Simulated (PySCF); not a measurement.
# C5H10Se: a tour of settings

Aim: see how C5H10Se (`C=CC[Se]CC`) answers to the choice of functional, basis, grid and SCF options.

Computed with PySCF 2.14.0, with density-fitted response routines of our own, on a single molecule, in the gas phase or a continuum. Atoms count from 0, in the outputs and in this text.

## (1) Starting geometry

16 atoms, charge 0, multiplicity 1; geometry from: GFN2-xTB.

Bonds of the start (Å): C0–C1 1.32, C1–C2 1.48, C2–Se3 1.99, Se3–C4 1.98, C4–C5 1.52, C0–H6 1.08, C0–H7 1.08, C1–H8 1.08, C2–H9 1.09, C2–H10 1.09, C4–H11 1.09, C4–H12 1.09, C5–H13 1.09, C5–H14 1.09, C5–H15 1.09.

## (2) Shielding tensors: PBE0/pcSseg-1

Job settings and geometry (Å):

```
{"job": {"kind": "nmr", "xc": "PBE0", "basis": "pcSseg-1"}, "charge": 0, "multiplicity": 1}
C      2.128235    -0.660980     2.352477
C      1.632980    -0.549371     1.131734
C      0.648064    -1.491153     0.552115
Se    -1.199268    -0.742285     0.571534
C     -0.890311     0.748495    -0.693243
C     -2.196019     1.427291    -1.056113
H      1.846292    -1.473161     3.002468
H      2.835247     0.047860     2.748011
H      1.929036     0.275713     0.496657
H      0.575332    -2.410471     1.133580
H      0.863575    -1.724707    -0.492242
H     -0.208029     1.448305    -0.208281
H     -0.408073     0.319191    -1.573975
H     -2.878683     0.719263    -1.522381
H     -2.676251     1.831496    -0.166577
H     -2.009726     2.243460    -1.752209
```

With the program's defaults for keys left out, this is: GIAO PBE0/pcSseg-1 NMR shielding, non-relativistic, gas phase.

Run with:

```console
$ OMP_NUM_THREADS=1 python probes_run.py task.json out
```

One launch serves the whole session: the jobs run in the order shown.

Log:

```text
coarse grid: 57952 points
cycle   1  E = -2597.2212721943  dE = -5.998e-01  |g| = 7.328e-01  |ddm| = 3.561e+00
cycle   2  E = -2597.2232898253  dE = -2.018e-03  |g| = 5.178e-01  |ddm| = 6.182e-01
cycle   3  E = -2597.2603206278  dE = -3.703e-02  |g| = 1.338e-01  |ddm| = 4.340e-01
cycle   4  E = -2597.2643414089  dE = -4.021e-03  |g| = 3.682e-02  |ddm| = 1.704e-01
cycle   5  E = -2597.2647115427  dE = -3.701e-04  |g| = 1.005e-02  |ddm| = 4.238e-02
cycle   6  E = -2597.2647356872  dE = -2.414e-05  |g| = 2.612e-03  |ddm| = 1.048e-02
cycle   7  E = -2597.2647373427  dE = -1.655e-06  |g| = 9.671e-04  |ddm| = 3.274e-03
final grid: 122840 points
cycle   8  E = -2597.2647717948  dE =  2.243e-07  |g| = 1.458e-03  |ddm| = 2.772e-03
cycle   9  E = -2597.2647708494  dE =  9.453e-07  |g| = 2.401e-03  |ddm| = 3.081e-03
cycle  10  E = -2597.2647723109  dE = -1.461e-06  |g| = 1.973e-04  |ddm| = 1.956e-03
cycle  11  E = -2597.2647723200  dE = -9.040e-09  |g| = 1.487e-05  |ddm| = 1.460e-04
cycle  12  E = -2597.2647723200  dE = -4.593e-11  |g| = 5.954e-06  |ddm| = 1.809e-05
converged SCF energy = -2597.2647723200

GIAO shielding tensors (ppm)
atom      isotropic    diamagn.    paramagn.     s11        s22        s33       span
  0 C       63.525     252.233    -188.709    -48.273     80.847    158.000    206.273
  1 C       41.354     256.141    -214.786    -90.358     49.608    164.812    255.170
  2 C      147.012     248.098    -101.087    131.012    151.984    158.040     27.029
  3 Se    1418.784    2999.944   -1581.160    960.817   1327.799   1967.735   1006.918
  4 C      157.042     249.780     -92.739    130.120    167.056    173.949     43.828
  5 C      172.029     244.859     -72.830    160.569    166.578    188.940     28.371
  6 H       26.193      30.230      -4.037     22.249     25.401     30.930      8.681
  7 H       26.309      29.207      -2.898     23.215     25.299     30.412      7.197
  8 H       25.253      32.877      -7.624     21.973     23.633     30.154      8.181
  9 H       28.898      31.626      -2.729     23.522     26.913     36.259     12.737
 10 H       28.277      31.089      -2.811     22.849     27.358     34.625     11.776
 11 H       28.547      32.676      -4.129     21.645     29.165     34.831     13.186
 12 H       29.227      32.457      -3.230     23.451     28.526     35.703     12.252
 13 H       30.334      28.581       1.753     25.395     28.942     36.666     11.271
 14 H       30.462      28.798       1.663     25.509     28.974     36.902     11.393
 15 H       30.133      27.524       2.609     25.058     27.034     38.307     13.249
```

Wall time 18 s (1 thread of Intel Xeon 6975P-C, shared host); peak memory 0.75 GiB.

Shifts follow as δ = σ(reference) − σ, with reference shieldings (ppm) from runs at the same level and on the same kind of geometry: 1H TMS 31.72, 13C TMS 186.9, 77Se Me2Se 1758. The references are single molecules in the gas phase. Atoms listed in one row are averaged.

| atoms | environment | σ (ppm) | δ (ppm) |
| --- | --- | --- | --- |
| C1 | alkene CH | 41.4 | 145.6 |
| C0 | terminal =CH2 carbon | 63.5 | 123.4 |
| C2 | allylic sp3 CH2 bonded to Se | 147.0 | 39.9 |
| C4 | sp3 CH2 bonded to Se | 157.0 | 29.9 |
| C5 | methyl carbon | 172.0 | 14.9 |
| H8 | hydrogen on an alkene CH | 25.25 | 6.46 |
| H6 | hydrogen on a terminal =CH2 carbon | 26.19 | 5.52 |
| H7 | hydrogen on a terminal =CH2 carbon | 26.31 | 5.41 |
| H9, H10 | hydrogen on an allylic sp3 CH2 bonded to Se | 28.59 | 3.13 |
| H11, H12 | hydrogen on an sp3 CH2 bonded to Se | 28.89 | 2.83 |
| H13, H14, H15 | hydrogen on a methyl carbon | 30.31 | 1.41 |
| Se3 | selenium bonded to 2 C | 1419 | 340 |

The run also stored atomic charges by several schemes (e):

| atoms | Mulliken | IAO | Hirshfeld | ESP fit |
| --- | --- | --- | --- | --- |
| C0 | -0.14 | -0.32 | -0.10 | -0.64 |
| C1 | -0.21 | -0.13 | -0.05 | 0.17 |
| C2 | -0.26 | -0.36 | -0.08 | -0.52 |
| Se3 | -0.11 | 0.10 | 0.02 | -0.13 |
| C4 | -0.34 | -0.35 | -0.08 | -0.16 |
| C5 | -0.26 | -0.42 | -0.12 | -0.40 |

Mayer bond orders: C0–C1 1.96, C1–C2 1.02, C2–Se3 1.00, Se3–C4 1.00, C4–C5 1.05.

## (3) TDDFT and polarisability: PBE0/def2-SVPD

The job, as its differences from that of step 2:

```diff
@@ -1,2 +1,2 @@
-{"job": {"kind": "nmr", "xc": "PBE0", "basis": "pcSseg-1"}, "charge": 0, "multiplicity": 1}
+{"job": {"kind": "uv", "xc": "PBE0", "basis": "def2-SVPD", "nstates": 6, "ntriplets": 2}, "charge": 0, "multiplicity": 1}
 C      2.128235    -0.660980     2.352477
```

With the program's defaults for keys left out, this is: TDDFT PBE0/def2-SVPD, vertical, gas phase, core orbitals frozen in the response.

Log:

```text
coarse grid: 57952 points
cycle   1  E = -2597.0917724145  dE = -5.339e-01  |g| = 3.471e-01  |ddm| = 5.503e+00
cycle   2  E = -2597.0938937928  dE = -2.121e-03  |g| = 3.415e-01  |ddm| = 1.162e+00
cycle   3  E = -2597.1243429361  dE = -3.045e-02  |g| = 4.344e-02  |ddm| = 5.584e-01
cycle   4  E = -2597.1247607375  dE = -4.178e-04  |g| = 2.541e-02  |ddm| = 1.166e-01
cycle   5  E = -2597.1249346710  dE = -1.739e-04  |g| = 6.177e-03  |ddm| = 4.541e-02
cycle   6  E = -2597.1249425643  dE = -7.893e-06  |g| = 2.687e-03  |ddm| = 1.337e-02
final grid: 122840 points
cycle   7  E = -2597.1249746372  dE =  2.615e-06  |g| = 4.263e-03  |ddm| = 1.529e-02
cycle   8  E = -2597.1249660604  dE =  8.577e-06  |g| = 7.155e-03  |ddm| = 1.625e-02
cycle   9  E = -2597.1249792028  dE = -1.314e-05  |g| = 4.901e-04  |ddm| = 1.026e-02
cycle  10  E = -2597.1249792614  dE = -5.859e-08  |g| = 4.659e-05  |ddm| = 8.020e-04
cycle  11  E = -2597.1249792620  dE = -5.580e-10  |g| = 8.689e-06  |ddm| = 9.088e-05
converged SCF energy = -2597.1249792620

Static polarisability (au): isotropic 94.065, principal 75.942 84.091 122.162

Singlet excitations
state   eV       nm        f      main configurations
  1   4.1698    297.3   0.00700   H->L 0.95
  2   5.1602    240.3   0.01657   H->L+1 0.92
  3   5.5890    221.8   0.01133   H->L+2 0.96
  4   5.8546    211.8   0.02314   H->L+3 0.96
  5   6.1859    200.4   0.20407   H-1->L 0.57, H->L+4 0.34
  6   6.4067    193.5   0.13448   H->L+4 0.58, H-1->L 0.29

Triplet excitations (Tamm-Dancoff, eV): 3.6700 4.2003
```

It took 24 s on 1 thread of Intel Xeon 6975P-C, shared host; peak memory 0.89 GiB.

The orbitals next to the gap, with their largest atomic shares:

| orbital | eV | atoms |
| --- | --- | --- |
| HOMO−3 | -9.79 | C2 23 %, Se3 19 %, C1 12 % |
| HOMO−2 | -8.60 | Se3 42 %, C4 23 %, C2 7 % |
| HOMO−1 | -7.41 | C0 31 %, C1 26 %, Se3 18 % |
| HOMO | -5.99 | Se3 73 %, C4 9 %, C2 7 % |
| LUMO | -0.46 | Se3 30 %, C0 20 %, C1 18 % |
| LUMO+1 | 0.41 | Se3 51 %, C4 9 %, C1 7 % |
| LUMO+2 | 0.67 | Se3 38 %, H10 10 %, C2 8 % |

With each of the 6 states as a Gaussian band of 0.4 eV half-width at 1/e, the curve within the window shown has maxima at 297 nm (ε 280), 198 nm (ε 13,000) L/(mol cm). Beyond the last state computed it falls off for lack of states. The curve at chosen wavelengths:

```json
{"nm": "185", "ε (L/mol/cm)": "4629"}
{"nm": "191", "ε (L/mol/cm)": "9788"}
{"nm": "198", "ε (L/mol/cm)": "13101"}
{"nm": "204", "ε (L/mol/cm)": "11316"}
{"nm": "211", "ε (L/mol/cm)": "6790"}
{"nm": "217", "ε (L/mol/cm)": "3714"}
{"nm": "224", "ε (L/mol/cm)": "1877"}
{"nm": "230", "ε (L/mol/cm)": "1260"}
{"nm": "237", "ε (L/mol/cm)": "972"}
{"nm": "243", "ε (L/mol/cm)": "799"}
{"nm": "250", "ε (L/mol/cm)": "577"}
{"nm": "256", "ε (L/mol/cm)": "394"}
{"nm": "263", "ε (L/mol/cm)": "244"}
{"nm": "269", "ε (L/mol/cm)": "187"}
{"nm": "276", "ε (L/mol/cm)": "189"}
{"nm": "282", "ε (L/mol/cm)": "222"}
{"nm": "289", "ε (L/mol/cm)": "264"}
{"nm": "295", "ε (L/mol/cm)": "284"}
{"nm": "302", "ε (L/mol/cm)": "277"}
{"nm": "308", "ε (L/mol/cm)": "250"}
{"nm": "315", "ε (L/mol/cm)": "202"}
{"nm": "321", "ε (L/mol/cm)": "158"}
{"nm": "328", "ε (L/mol/cm)": "110"}
{"nm": "334", "ε (L/mol/cm)": "77"}
{"nm": "341", "ε (L/mol/cm)": "48"}
{"nm": "347", "ε (L/mol/cm)": "31"}
```

Ground-state properties from the same run:

```
           property  computed
  dipole moment (D)      1.57
polarisability (Å³)     13.94
 HOMO–LUMO gap (eV)      5.53
      −ε(HOMO) (eV)      5.99
```

## (4) Nuclear shieldings: PBE0/pcSseg-1 in benzene

The job, as its differences from that of step 3:

```diff
@@ -1,2 +1,2 @@
-{"job": {"kind": "uv", "xc": "PBE0", "basis": "def2-SVPD", "nstates": 6, "ntriplets": 2}, "charge": 0, "multiplicity": 1}
+{"job": {"kind": "nmr", "xc": "PBE0", "basis": "pcSseg-1", "solvent": "benzene", "pop": false, "scf": {"aux": "def2-qzvpp-jkfit"}}, "charge": 0, "multiplicity": 1}
 C      2.128235    -0.660980     2.352477
```

Method: GIAO PBE0/pcSseg-1 NMR shielding, non-relativistic, IEF-PCM benzene.

Log:

```text
final grid: 122840 points
cycle   1  E = -2597.2253401129  dE = -6.035e-01  |g| = 7.309e-01  |ddm| = 3.560e+00
cycle   2  E = -2597.2270143403  dE = -1.674e-03  |g| = 5.161e-01  |ddm| = 5.918e-01
cycle   3  E = -2597.2635744065  dE = -3.656e-02  |g| = 1.310e-01  |ddm| = 4.268e-01
cycle   4  E = -2597.2673725998  dE = -3.798e-03  |g| = 3.223e-02  |ddm| = 1.577e-01
cycle   5  E = -2597.2676461680  dE = -2.736e-04  |g| = 8.939e-03  |ddm| = 3.535e-02
cycle   6  E = -2597.2676656280  dE = -1.946e-05  |g| = 2.196e-03  |ddm| = 9.117e-03
cycle   7  E = -2597.2676667476  dE = -1.120e-06  |g| = 8.713e-04  |ddm| = 2.559e-03
cycle   8  E = -2597.2676669233  dE = -1.757e-07  |g| = 1.387e-04  |ddm| = 7.342e-04
cycle   9  E = -2597.2676669276  dE = -4.315e-09  |g| = 4.635e-05  |ddm| = 1.555e-04
cycle  10  E = -2597.2676669281  dE = -4.675e-10  |g| = 1.409e-05  |ddm| = 5.267e-05
converged SCF energy = -2597.2676669281

GIAO shielding tensors (ppm)
atom      isotropic    diamagn.    paramagn.     s11        s22        s33       span
  0 C       63.373     252.499    -189.126    -48.451     79.909    158.661    207.112
  1 C       40.617     256.145    -215.528    -91.287     47.881    165.258    256.545
  2 C      147.347     248.177    -100.831    131.147    152.536    158.357     27.210
  3 Se    1445.841    3000.355   -1554.513   1004.611   1337.137   1995.776    991.165
  4 C      156.768     249.712     -92.944    128.813    167.189    174.301     45.488
  5 C      172.161     244.980     -72.819    160.623    166.715    189.145     28.522
  6 H       26.119      30.189      -4.070     22.200     25.311     30.847      8.646
  7 H       26.237      29.175      -2.938     23.171     25.224     30.318      7.147
  8 H       25.149      32.788      -7.640     21.886     23.519     30.040      8.154
  9 H       28.796      31.496      -2.700     23.379     26.776     36.233     12.854
 10 H       28.203      30.981      -2.777     22.757     27.237     34.616     11.859
 11 H       28.470      32.574      -4.104     21.542     29.085     34.784     13.242
 12 H       29.119      32.337      -3.218     23.280     28.435     35.643     12.364
 13 H       30.340      28.584       1.756     25.379     28.958     36.683     11.304
 14 H       30.451      28.785       1.667     25.477     28.968     36.909     11.432
 15 H       30.075      27.452       2.623     24.995     26.940     38.291     13.296
```

Wall time 16 s (1 thread of Intel Xeon 6975P-C, shared host); peak memory 0.85 GiB.

In short: δ C1 146.7, C0 124.0, C2 40.0, C4 30.6, H8 6.56, H6 5.59 ppm.

(Part 1 of 2 ends here.)
